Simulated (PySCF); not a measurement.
# C6H9O−: a tour of settings, part 2 of 2

PySCF 2.14.0. Atoms count from 0.

## Step 5: J couplings: mPW1PW91/6-31++G**

Job settings and geometry (Å):

```
{"job": {"kind": "j", "xc": "mPW1PW91", "basis": "6-31++G**", "scf": {"aux": "cc-pvdz-ri", "max_cycle": 93}}, "charge": -1, "multiplicity": 1}
C     -2.366385     0.302131    -1.402572
C     -1.732024     0.062519    -0.408397
C     -0.936160    -0.214153     0.744517
C      0.684452    -0.163693     0.530170
C      0.972836     1.270377    -0.046582
C      0.972497    -1.179227    -0.634954
O      1.301357    -0.430824     1.640421
H     -2.904108     0.513114    -2.280257
H     -1.152945     0.507212     1.536728
H     -1.154170    -1.216071     1.123142
H      0.385163     1.469252    -0.943081
H      2.033061     1.353455    -0.283439
H      0.736570     2.016931     0.710615
H      0.734445    -2.188055    -0.300039
H      0.384942    -0.948407    -1.523672
H      2.032871    -1.145617    -0.883531
```

With the program's defaults for keys left out, this is: mPW1PW91/6-31++G** indirect spin-spin coupling, non-relativistic, gas phase.

Log:

```text
final grid: 126808 points
cycle   1  E = -308.9270237450  dE =  8.015e-01  |g| = 9.831e-01  |ddm| = 1.829e+01
cycle   2  E = -303.8752093862  dE =  5.052e+00  |g| = 3.218e+00  |ddm| = 2.391e+03
cycle   3  E = -309.0558826329  dE = -5.181e+00  |g| = 6.062e-01  |ddm| = 2.381e+03
cycle   4  E = -309.1456934257  dE = -8.981e-02  |g| = 2.744e-01  |ddm| = 1.244e+01
cycle   5  E = -309.1542580225  dE = -8.565e-03  |g| = 2.083e-01  |ddm| = 6.648e+00
cycle   6  E = -309.1645538177  dE = -1.030e-02  |g| = 4.700e-02  |ddm| = 1.711e+00
cycle   7  E = -309.1651222087  dE = -5.684e-04  |g| = 7.209e-03  |ddm| = 9.637e-01
cycle   8  E = -309.1651342664  dE = -1.206e-05  |g| = 2.891e-03  |ddm| = 3.011e-01
cycle   9  E = -309.1651360124  dE = -1.746e-06  |g| = 6.322e-04  |ddm| = 6.980e-02
cycle  10  E = -309.1651360859  dE = -7.351e-08  |g| = 3.582e-04  |ddm| = 5.358e-02
cycle  11  E = -309.1651361167  dE = -3.084e-08  |g| = 4.759e-05  |ddm| = 1.101e-02
cycle  12  E = -309.1651361173  dE = -5.889e-10  |g| = 1.361e-05  |ddm| = 1.314e-03
converged SCF energy = -309.1651361173

Indirect spin-spin couplings (Hz)
  i      j    bonds     total        FC       PSO       DSO        SD
  0 C    1 C    1    164.105   160.005     3.993     0.107         -
  0 C    2 C    2      1.887     2.255    -0.235    -0.133         -
  0 C    3 C    3      2.463     2.490     0.005    -0.031         -
  0 C    6 O    4     -0.183    -0.600     0.374     0.043         -
  0 C    7 H    1    231.979   232.364    -0.951     0.566         -
  0 C    8 H    3      7.378     7.290     0.509    -0.421         -
  0 C    9 H    3      7.379     7.290     0.510    -0.422         -
  1 C    2 C    1     67.339    69.253    -2.161     0.247         -
  1 C    3 C    2     -3.310    -3.323    -0.060     0.073         -
  1 C    4 C    3      0.111     0.096    -0.033     0.048         -
  1 C    5 C    3      0.109     0.094    -0.033     0.048         -
  1 C    6 O    3     -1.746    -1.811     0.028     0.036         -
  1 C    7 H    2     31.844    28.685     4.328    -1.169         -
  1 C    8 H    2    -10.678   -10.421    -0.201    -0.056         -
  1 C    9 H    2    -10.699   -10.441    -0.202    -0.056         -
  1 C   10 H    4      0.459     0.245    -0.255     0.469         -
  1 C   11 H    4      0.150     0.191     0.196    -0.236         -
  1 C   14 H    4      0.458     0.245    -0.255     0.469         -
  1 C   15 H    4      0.150     0.191     0.196    -0.236         -
  2 C    3 C    1     39.768    39.777    -0.312     0.304         -
  2 C    4 C    2      8.737     8.811    -0.120     0.047         -
  2 C    5 C    2      8.742     8.816    -0.120     0.047         -
  2 C    6 O    2     -6.321    -7.269     0.955    -0.007         -
  2 C    7 H    3      3.634     3.748     0.359    -0.474         -
  2 C    8 H    1    162.068   160.269     0.803     0.996         -
  2 C    9 H    1    162.044   160.243     0.804     0.996         -
  2 C   10 H    3      0.020    -0.021    -0.102     0.143         -
  2 C   11 H    3      6.596     6.713     0.258    -0.374         -
  2 C   12 H    3      2.262     2.223    -0.077     0.117         -
  2 C   13 H    3      2.253     2.213    -0.078     0.117         -
  2 C   14 H    3      0.025    -0.016    -0.102     0.143         -
  2 C   15 H    3      6.587     6.704     0.258    -0.374         -
  3 C    4 C    1     52.997    53.261    -0.540     0.275         -
  3 C    5 C    1     53.002    53.266    -0.540     0.275         -
  3 C    6 O    1     15.734    10.168     5.703    -0.138         -
  3 C    7 H    4     -1.433    -1.330     0.093    -0.195         -
  3 C    8 H    2     -4.713    -4.923     0.003     0.207         -
  3 C    9 H    2     -4.715    -4.925     0.003     0.207         -
  3 C   10 H    2     -2.777    -2.838    -0.048     0.109         -
  3 C   11 H    2     -3.743    -3.858     0.016     0.099         -
  3 C   12 H    2     -4.531    -4.607    -0.025     0.101         -
  3 C   13 H    2     -4.537    -4.613    -0.025     0.101         -
  3 C   14 H    2     -2.781    -2.841    -0.049     0.109         -
  3 C   15 H    2     -3.747    -3.862     0.016     0.100         -
  4 C    5 C    2      9.785     9.885    -0.128     0.028         -
  4 C    6 O    2     -4.701    -5.589     0.878     0.010         -
  4 C    8 H    3      2.362     2.299    -0.035     0.097         -
  4 C    9 H    3      3.650     3.773     0.279    -0.403         -
  4 C   10 H    1    133.431   131.616     1.005     0.810         -
  4 C   11 H    1    139.537   137.765     1.002     0.770         -
  4 C   12 H    1    140.278   138.528     0.968     0.782         -
  4 C   13 H    3      6.269     6.407     0.282    -0.419         -
  4 C   14 H    3      0.043    -0.008    -0.056     0.107         -
  4 C   15 H    3      2.059     2.029    -0.024     0.054         -
  5 C    6 O    2     -4.703    -5.592     0.878     0.010         -
  5 C    8 H    3      3.651     3.774     0.279    -0.403         -
  5 C    9 H    3      2.351     2.288    -0.034     0.096         -
  5 C   10 H    3      0.041    -0.010    -0.055     0.106         -
  5 C   11 H    3      2.061     2.031    -0.024     0.054         -
  5 C   12 H    3      6.269     6.407     0.282    -0.419         -
  5 C   13 H    1    140.327   138.578     0.967     0.782         -
  5 C   14 H    1    133.354   131.539     1.006     0.810         -
  5 C   15 H    1    139.659   137.889     1.000     0.770         -
  6 O    7 H    5      0.452     0.150     0.151     0.152         -
  6 O    8 H    3     -0.396    -0.307    -0.068    -0.021         -
  6 O    9 H    3     -0.397    -0.308    -0.068    -0.021         -
  6 O   10 H    3     -2.272    -2.707     0.155     0.280         -
  6 O   11 H    3     -0.257    -0.242    -0.053     0.038         -
  6 O   12 H    3     -0.344    -0.359    -0.002     0.017         -
  6 O   13 H    3     -0.345    -0.360    -0.002     0.017         -
  6 O   14 H    3     -2.277    -2.712     0.155     0.280         -
  6 O   15 H    3     -0.255    -0.240    -0.053     0.038         -
  7 H    8 H    4     -4.903    -4.364     1.002    -1.542         -
  7 H    9 H    4     -4.899    -4.360     1.003    -1.542         -
  7 H   11 H    6     -0.290     0.018     0.548    -0.856         -
  7 H   12 H    6     -0.321    -0.018     0.461    -0.764         -
  7 H   13 H    6     -0.322    -0.018     0.460    -0.764         -
  7 H   15 H    6     -0.290     0.018     0.548    -0.856         -
  8 H    9 H    2    -19.031   -18.882     1.710    -1.859         -
  8 H   10 H    4     -0.276    -0.197     0.233    -0.312         -
  8 H   11 H    4     -0.412     0.014     1.015    -1.441         -
  8 H   12 H    4      0.394    -0.144    -1.062     1.600         -
  8 H   13 H    4     -0.377     0.043     1.032    -1.453         -
  8 H   15 H    4      1.390     1.943     1.268    -1.821         -
  9 H   11 H    4      1.396     1.949     1.269    -1.822         -
  9 H   12 H    4     -0.374     0.047     1.032    -1.453         -
  9 H   13 H    4      0.389    -0.148    -1.061     1.598         -
  9 H   14 H    4     -0.278    -0.199     0.234    -0.313         -
  9 H   15 H    4     -0.418     0.008     1.015    -1.441         -
 10 H   11 H    2    -13.481   -13.091     1.884    -2.274         -
 10 H   12 H    2    -13.579   -13.196     1.830    -2.213         -
 10 H   14 H    4      1.068     0.531    -1.260     1.796         -
 10 H   15 H    4     -0.239    -0.136     0.257    -0.359         -
 11 H   12 H    2    -15.385   -15.040     1.891    -2.235         -
 11 H   13 H    4     -0.366     0.098     1.043    -1.508         -
 11 H   14 H    4     -0.239    -0.136     0.256    -0.359         -
 11 H   15 H    4      0.323    -0.115    -0.943     1.380         -
 12 H   13 H    4      2.674     3.248     1.286    -1.860         -
 12 H   15 H    4     -0.367     0.097     1.042    -1.507         -
 13 H   14 H    2    -13.613   -13.232     1.829    -2.210         -
 13 H   15 H    2    -15.327   -14.979     1.894    -2.242         -
 14 H   15 H    2    -13.473   -13.083     1.884    -2.274         -
```

Wall time 25 s (1 thread of Arm Neoverse V2, shared host); peak memory 0.82 GiB.

A normal end doesn't make this result sound: the fitting basis cc-pvdz-ri is not made for Coulomb and exchange fitting here. Its HOMO lies at -0.47 eV, against 0.00 eV in step 2 (PBE0/pcSseg-1), a different level, so the two don't compare directly.

## Step 6: Spin-spin couplings: PBE/6-31G in cyclohexane

The job, as its differences from that of step 5:

```diff
@@ -1,2 +1,2 @@
-{"job": {"kind": "j", "xc": "mPW1PW91", "basis": "6-31++G**", "scf": {"aux": "cc-pvdz-ri", "max_cycle": 93}}, "charge": -1, "multiplicity": 1}
+{"job": {"kind": "j", "xc": "PBE", "basis": "6-31G", "solvent": "cyclohexane", "scf": {"aux": "def2-universal-jkfit", "guess": "sap"}}, "charge": -1, "multiplicity": 1}
 C     -2.366385     0.302131    -1.402572
```

Method: PBE/6-31G indirect spin-spin coupling, non-relativistic, IEF-PCM cyclohexane.

Log:

```text
final grid: 126808 points
cycle   1  E = -290.4744812260  dE =  1.332e+01  |g| = 6.222e+00  |ddm| = 1.028e+02
cycle   2  E = -261.6308591851  dE =  2.884e+01  |g| = 8.363e+00  |ddm| = 9.566e+01
cycle   3  E = -307.2814477091  dE = -4.565e+01  |g| = 2.492e+00  |ddm| = 2.807e+01
cycle   4  E = -301.2115197002  dE =  6.070e+00  |g| = 3.974e+00  |ddm| = 2.234e+01
cycle   5  E = -308.1206819611  dE = -6.909e+00  |g| = 1.544e+00  |ddm| = 2.211e+01
cycle   6  E = -308.4356360191  dE = -3.150e-01  |g| = 1.167e+00  |ddm| = 2.907e+00
cycle   7  E = -308.5260708936  dE = -9.043e-02  |g| = 9.618e-01  |ddm| = 1.775e+00
cycle   8  E = -308.6916649685  dE = -1.656e-01  |g| = 5.070e-01  |ddm| = 9.024e-01
cycle   9  E = -308.7220308297  dE = -3.037e-02  |g| = 3.922e-01  |ddm| = 5.586e-01
cycle  10  E = -308.7582761269  dE = -3.625e-02  |g| = 9.976e-02  |ddm| = 8.050e-01
cycle  11  E = -308.7607120381  dE = -2.436e-03  |g| = 2.660e-02  |ddm| = 1.356e-01
cycle  12  E = -308.7608995282  dE = -1.875e-04  |g| = 6.001e-03  |ddm| = 5.392e-02
cycle  13  E = -308.7609111363  dE = -1.161e-05  |g| = 8.064e-04  |ddm| = 1.892e-02
cycle  14  E = -308.7609112210  dE = -8.464e-08  |g| = 6.168e-04  |ddm| = 1.958e-03
cycle  15  E = -308.7609112989  dE = -7.790e-08  |g| = 2.769e-04  |ddm| = 1.107e-03
cycle  16  E = -308.7609113209  dE = -2.205e-08  |g| = 2.442e-05  |ddm| = 4.265e-04
cycle  17  E = -308.7609113211  dE = -2.036e-10  |g| = 6.618e-06  |ddm| = 8.639e-05
converged SCF energy = -308.7609113211

Indirect spin-spin couplings (Hz)
  i      j    bonds     total        FC       PSO       DSO        SD
  0 C    1 C    1    165.745   162.726     2.883     0.136         -
  0 C    2 C    2      3.044     3.467    -0.294    -0.129         -
  0 C    3 C    3      1.640     1.704    -0.033    -0.031         -
  0 C    6 O    4      0.349    -0.542     0.849     0.042         -
  0 C    7 H    1    209.840   209.300    -0.133     0.674         -
  0 C    8 H    3      5.790     5.838     0.360    -0.408         -
  0 C    9 H    3      5.794     5.842     0.360    -0.409         -
  0 C   11 H    5     -0.185    -0.011     0.055    -0.229         -
  0 C   15 H    5     -0.185    -0.011     0.056    -0.229         -
  1 C    2 C    1     53.823    55.597    -2.027     0.254         -
  1 C    3 C    2     -2.524    -2.541    -0.053     0.071         -
  1 C    4 C    3     -0.104    -0.135    -0.016     0.046         -
  1 C    5 C    3     -0.107    -0.137    -0.016     0.046         -
  1 C    6 O    3     -0.992    -1.409     0.383     0.035         -
  1 C    7 H    2     30.457    28.481     3.111    -1.135         -
  1 C    8 H    2     -8.036    -7.851    -0.147    -0.038         -
  1 C    9 H    2     -8.054    -7.869    -0.147    -0.038         -
  1 C   10 H    4      0.757     0.442    -0.147     0.462         -
  1 C   14 H    4      0.757     0.442    -0.147     0.462         -
  2 C    3 C    1     31.002    30.885    -0.183     0.300         -
  2 C    4 C    2     11.453    11.482    -0.074     0.045         -
  2 C    5 C    2     11.460    11.489    -0.074     0.045         -
  2 C    6 O    2     -6.465    -7.345     0.891    -0.010         -
  2 C    7 H    3      1.696     2.032     0.131    -0.466         -
  2 C    8 H    1    160.233   158.111     1.023     1.099         -
  2 C    9 H    1    160.215   158.093     1.023     1.099         -
  2 C   10 H    3      0.144     0.041    -0.040     0.143         -
  2 C   11 H    3      6.901     7.095     0.178    -0.371         -
  2 C   12 H    3      2.643     2.554    -0.028     0.117         -
  2 C   13 H    3      2.632     2.543    -0.028     0.117         -
  2 C   14 H    3      0.150     0.047    -0.040     0.143         -
  2 C   15 H    3      6.891     7.084     0.178    -0.371         -
  3 C    4 C    1     47.948    48.075    -0.402     0.274         -
  3 C    5 C    1     47.976    48.104    -0.402     0.274         -
  3 C    6 O    1     32.850    27.186     5.826    -0.162         -
  3 C    7 H    4     -1.141    -0.978     0.031    -0.194         -
  3 C    8 H    2     -4.029    -4.303     0.060     0.215         -
  3 C    9 H    2     -4.032    -4.307     0.060     0.214         -
  3 C   10 H    2     -2.860    -2.997     0.022     0.116         -
  3 C   11 H    2     -3.411    -3.530     0.010     0.109         -
  3 C   12 H    2     -4.290    -4.373    -0.028     0.111         -
  3 C   13 H    2     -4.299    -4.382    -0.028     0.111         -
  3 C   14 H    2     -2.863    -3.000     0.021     0.116         -
  3 C   15 H    2     -3.417    -3.536     0.009     0.109         -
  4 C    5 C    2     13.627    13.685    -0.085     0.027         -
  4 C    6 O    2     -4.155    -4.941     0.779     0.007         -
  4 C    8 H    3      3.173     3.067     0.009     0.098         -
  4 C    9 H    3      4.062     4.263     0.198    -0.399         -
  4 C   10 H    1    126.935   124.896     1.127     0.911         -
  4 C   11 H    1    135.659   133.612     1.176     0.872         -
  4 C   12 H    1    136.137   134.112     1.141     0.883         -
  4 C   13 H    3      6.818     7.052     0.182    -0.415         -
  4 C   14 H    3      0.152     0.064    -0.020     0.109         -
  4 C   15 H    3      2.450     2.394     0.001     0.055         -
  5 C    6 O    2     -4.166    -4.950     0.778     0.007         -
  5 C    8 H    3      4.062     4.263     0.198    -0.399         -
  5 C    9 H    3      3.159     3.053     0.009     0.097         -
  5 C   10 H    3      0.151     0.063    -0.020     0.108         -
  5 C   11 H    3      2.452     2.396     0.001     0.055         -
  5 C   12 H    3      6.820     7.053     0.182    -0.415         -
  5 C   13 H    1    136.190   134.166     1.141     0.883         -
  5 C   14 H    1    126.866   124.827     1.128     0.911         -
  5 C   15 H    1    135.778   133.731     1.175     0.872         -
  6 O    7 H    5      0.581     0.145     0.288     0.148         -
  6 O    8 H    3     -0.318    -0.246    -0.041    -0.031         -
  6 O    9 H    3     -0.317    -0.246    -0.041    -0.031         -
  6 O   10 H    3     -1.724    -2.185     0.193     0.268         -
  6 O   11 H    3     -0.178    -0.195    -0.010     0.028         -
  6 O   12 H    3     -0.229    -0.284     0.048     0.007         -
  6 O   13 H    3     -0.230    -0.285     0.048     0.007         -
  6 O   14 H    3     -1.731    -2.192     0.193     0.268         -
  6 O   15 H    3     -0.176    -0.193    -0.011     0.028         -
  7 H    8 H    4     -4.385    -3.319     0.445    -1.510         -
  7 H    9 H    4     -4.381    -3.315     0.445    -1.511         -
  7 H   11 H    6     -0.551     0.010     0.277    -0.838         -
  7 H   12 H    6     -0.562    -0.013     0.199    -0.747         -
  7 H   13 H    6     -0.562    -0.014     0.198    -0.746         -
  7 H   15 H    6     -0.551     0.010     0.277    -0.838         -
  8 H    9 H    2    -18.567   -17.962     1.055    -1.660         -
  8 H   10 H    4     -0.389    -0.219     0.113    -0.282         -
  8 H   11 H    4     -0.791    -0.005     0.629    -1.415         -
  8 H   12 H    4      0.800    -0.114    -0.677     1.590         -
  8 H   13 H    4     -0.714     0.046     0.666    -1.426         -
  8 H   14 H    4     -0.491     0.345     0.656    -1.491         -
  8 H   15 H    4      1.026     2.010     0.814    -1.797         -
  9 H   10 H    4     -0.490     0.346     0.656    -1.492         -
  9 H   11 H    4      1.032     2.016     0.814    -1.798         -
  9 H   12 H    4     -0.710     0.050     0.666    -1.426         -
  9 H   13 H    4      0.795    -0.117    -0.676     1.589         -
  9 H   14 H    4     -0.391    -0.221     0.114    -0.284         -
  9 H   15 H    4     -0.796    -0.010     0.629    -1.416         -
 10 H   11 H    2    -13.962   -12.870     0.975    -2.068         -
 10 H   12 H    2    -14.214   -13.132     0.927    -2.008         -
 10 H   13 H    4     -0.292     0.520     0.587    -1.399         -
 10 H   14 H    4      1.363     0.422    -0.850     1.790         -
 10 H   15 H    4     -0.355    -0.126     0.100    -0.329         -
 11 H   12 H    2    -15.475   -14.438     1.004    -2.040         -
 11 H   13 H    4     -0.774     0.089     0.618    -1.481         -
 11 H   14 H    4     -0.354    -0.126     0.099    -0.328         -
 11 H   15 H    4      0.696    -0.043    -0.635     1.373         -
 12 H   13 H    4      2.239     3.276     0.798    -1.835         -
 12 H   14 H    4     -0.291     0.522     0.587    -1.400         -
 12 H   15 H    4     -0.774     0.089     0.618    -1.480         -
 13 H   14 H    2    -14.244   -13.164     0.925    -2.005         -
 13 H   15 H    2    -15.421   -14.380     1.006    -2.047         -
 14 H   15 H    2    -13.957   -12.864     0.975    -2.069         -
```

Run time: 8.8 s. Hardware: 1 thread of Arm Neoverse V2, shared host; peak memory 0.68 GiB.

The basis is not made for couplings: without tight functions at the nuclei these values are rough.

A choice of the couplings up to four bonds, sorted by the number of bonds, with means over like pairs; isotopes 13C, 1H, 17O:

```tsv
pair	bonds	J (Hz)	Fermi contact (Hz)
C0–H7	1	209.8	209.3
C0–C1	1	165.7	162.7
C2–H8	1	160.2	158.1
C4–H10	1	132.9	130.9
C1–C2	1	53.8	55.6
C3–C4	1	48.0	48.1
C3–O6	1	32.9	27.2
C2–C3	1	31.0	30.9
C1–H7	2	30.5	28.5
H8–H9	2	-18.6	-18.0
H10–H11	2	-14.5	-13.5
C4–C5	2	13.6	13.7
C2–C4	2	11.5	11.5
C1–H8	2	-8.0	-7.9
C2–O6	2	-6.5	-7.3
C4–O6	2	-4.2	-4.9
C3–H8	2	-4.0	-4.3
C0–H8	3	5.8	5.8
C4–H8	3	3.6	3.7
C2–H10	3	3.2	3.2
C4–H13	3	3.1	3.2
C2–H7	3	1.7	2.0
C0–C3	3	1.6	1.7
H7–H8	4	-4.4	-3.3
C3–H7	4	-1.1	-1.0
```

Means hide unlike values in this fixed geometry: C2–H10 from 0.1 to 6.9 Hz; C4–H13 from 0.2 to 6.8 Hz. They hold only if the pairs exchange fast.

The spin-dipole term was not solved, so all couplings lack that part.

The response was solved for the nuclei of C, H alone, so couplings that need other nuclei can be missing.

Quadrupole couplings from the field gradients of the same density:

```tsv
atom	isotope	eQq/h (MHz)	η
O6	17O	-9.054	0.19
```

Shifts (PBE0/pcSseg-1, unscaled) and these couplings together give the proton spectrum at 400 MHz below.

¹H NMR δ 1.69 (d, J = 4.4 Hz, 2H), 1.43 (t, J = 4.4 Hz, 1H), 1.05 (s, 6H). The letters are first-order; like nuclei with unlike couplings give more lines.

## Step 7: Outcome

What follows sums up all 2 parts.

| quantity | value |
| --- | --- |
| ¹³C shifts against TMS (PBE0/pcSseg-1, means over atoms taken as alike) | 103.7, 85.9, 68.9, 45.3, 36.1 ppm |
| ¹H shifts against TMS (PBE0/pcSseg-1, means over atoms taken as alike) | 1.69, 1.43, 1.05 ppm |
| ¹⁷O shifts against H2O (PBE0/pcSseg-1) | 167.5 ppm |
| lowest singlet (PBE0/def2-SVPD) | 3.79 eV (327 nm), f = 0.028 |
| brightest single state of those computed | state 4, 4.33 eV, f = 0.071 |
| lowest triplet | 3.75 eV |
| largest coupling of the table (PBE/6-31G) | ¹J(C,H) C0–H7, 209.8 Hz |
| property runs in this session | 5, of which 0 failed and 2 gave unsound results |

**Reading.** Single values in the summary come from the first sound run of each kind (PBE0/pcSseg-1; PBE0/def2-SVPD; PBE/6-31G), which need not be the best level. At PBE0/pcSseg-1: The widest tensor belongs to C1: span 305 ppm, with a paramagnetic part of -183 ppm. The first singlet state (HOMO→LUMO 0.92) lies at 3.79 eV and is weak; of the 6 states computed, the strongest absorption comes from state 4 at 4.33 eV. The lowest triplet lies 0.04 eV below the lowest singlet (triplets in Tamm-Dancoff, singlets in full TDDFT). The lowest singlet lies above −ε(HOMO); no detachment energy was computed, so the anion's states may not be bound. Of the pairs tabulated at PBE/6-31G, C0–H7 couples most strongly (209.8 Hz; Fermi contact 209.3 Hz). Couplings across rotatable bonds belong to this one conformer; where others are populated, the observed values are averages. Couplings from bases without tight functions are rough. At PBE0/pcSseg-1 the HOMO lies above zero (+0.00 eV), as often for anions in the gas phase: self-interaction error lifts it, or the electron is held by the finite basis alone; counter-ions and solvent are missing.
